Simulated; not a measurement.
**KIr: a trial structure relaxed**

Where does KIr go from the start given, tungsten carbide type (P-6m2, No. 187)?

Program: an electronic-structure code. Level of theory: DFT r2SCAN, scalar-relativistic, plane waves, PAW. These are calculated values, not measurements.

### Step 1. The starting structure

The structure is hexagonal, space group P-6m2 (No. 187). The conventional cell has a = 3.769 Å, b = 3.769 Å, c = 3.676 Å, α = 90.00°, β = 90.00°, γ = 120.00°. Around K (site symmetry -6m2) lie 6 Ir at 2.85 Å. Ir (site symmetry -6m2) has 6 K at 2.85 Å as nearest neighbours.

Coordinates:

```xyz
2
Lattice="3.7687 0.0000 0.0000 -1.8844 3.2638 0.0000 0.0000 0.0000 3.6758" Properties=species:S:1:pos:R:3 pbc="T T T"
K     0.0000    0.0000    0.0000
Ir    1.8844    1.0879    1.8379
```

### Step 2. Quick check of gap, pressure and forces

Contents of input.yaml:

```yaml
crystal:
  lattice:
    - [3.7687387683, 0.0, 0.0]
    - [-1.8843693841, 3.2638235136, 0.0]
    - [0.0, 0.0, 3.675834062]
  atoms:
    - { symbol: K, position: [0.0, 0.0, 0.0] }
    - { symbol: Ir, position: [0.6666666667, 0.3333333333, 0.5] }
basis:
  ecutwfc: 500
kpoints:
  mp_grid: { grid: [6, 6, 6] }
hamiltonian:
  xc: r2scan
scf:
  occupations: { method: gaussian, width: 0.1 }
  lower_state_search: "off"
output:
  forces: true
  stress: true
  eigenvalues: true
```

The run is started by

```
$ dft run input.yaml --threads 1 --pin off --max-ram 2560MiB --backend cpu --events-out ev --progress --plain --runs-dir out
```

The log of the run (excerpt; [...] marks lines left out):

```text
[...]
SCF converged after 7 iterations
Free energy (F): -13486.423549 eV
[...]
E sigma→0 (E₀):  -13486.411190 eV
Entropy (-TS):   -0.024718 eV (-12.359 meV/atom)
Fermi energy:    10.159709 eV
[...]
--- Forces (eV/Å), atoms counted from 1 ---
  atom   1  K      0.00000000     0.00000000     0.00000000
  atom   2  Ir    -0.00000000    -0.00000000    -0.00000000
[...]
--- Stress (GPa, compression-positive) ---
        2.920212       0.000000       0.000000
        0.000000       2.920212      -0.000000
        0.000000      -0.000000      14.985391
  P = ⅓ Tr σ = 6.9419 GPa (69.419 kbar)
--- Band table (eV; the first three rows and the last of 28) ---
  k-point 0: bands = ["-81.7787", "-38.2124", "-38.2124", "-38.0757", "-20.0596", "-2.7852", "-2.7310", "-2.7310", "6.4372", "8.2115", "9.4918", "9.4918", "9.8728", "9.8728", "17.0610", "17.0610", "17.1579"]
[...]
```

Wall time 2.8 s (1 thread of Intel Xeon 6975P-C (Granite Rapids), shared host); peak memory 0.47 GiB.

The probe gives pressure 6.9 GPa, largest force 0.00 eV/Å, gap on this mesh none (metal). With stress or forces this large, a rough relaxation on a coarse mesh goes ahead of the careful one.

(Continued in part 2 of 3.)
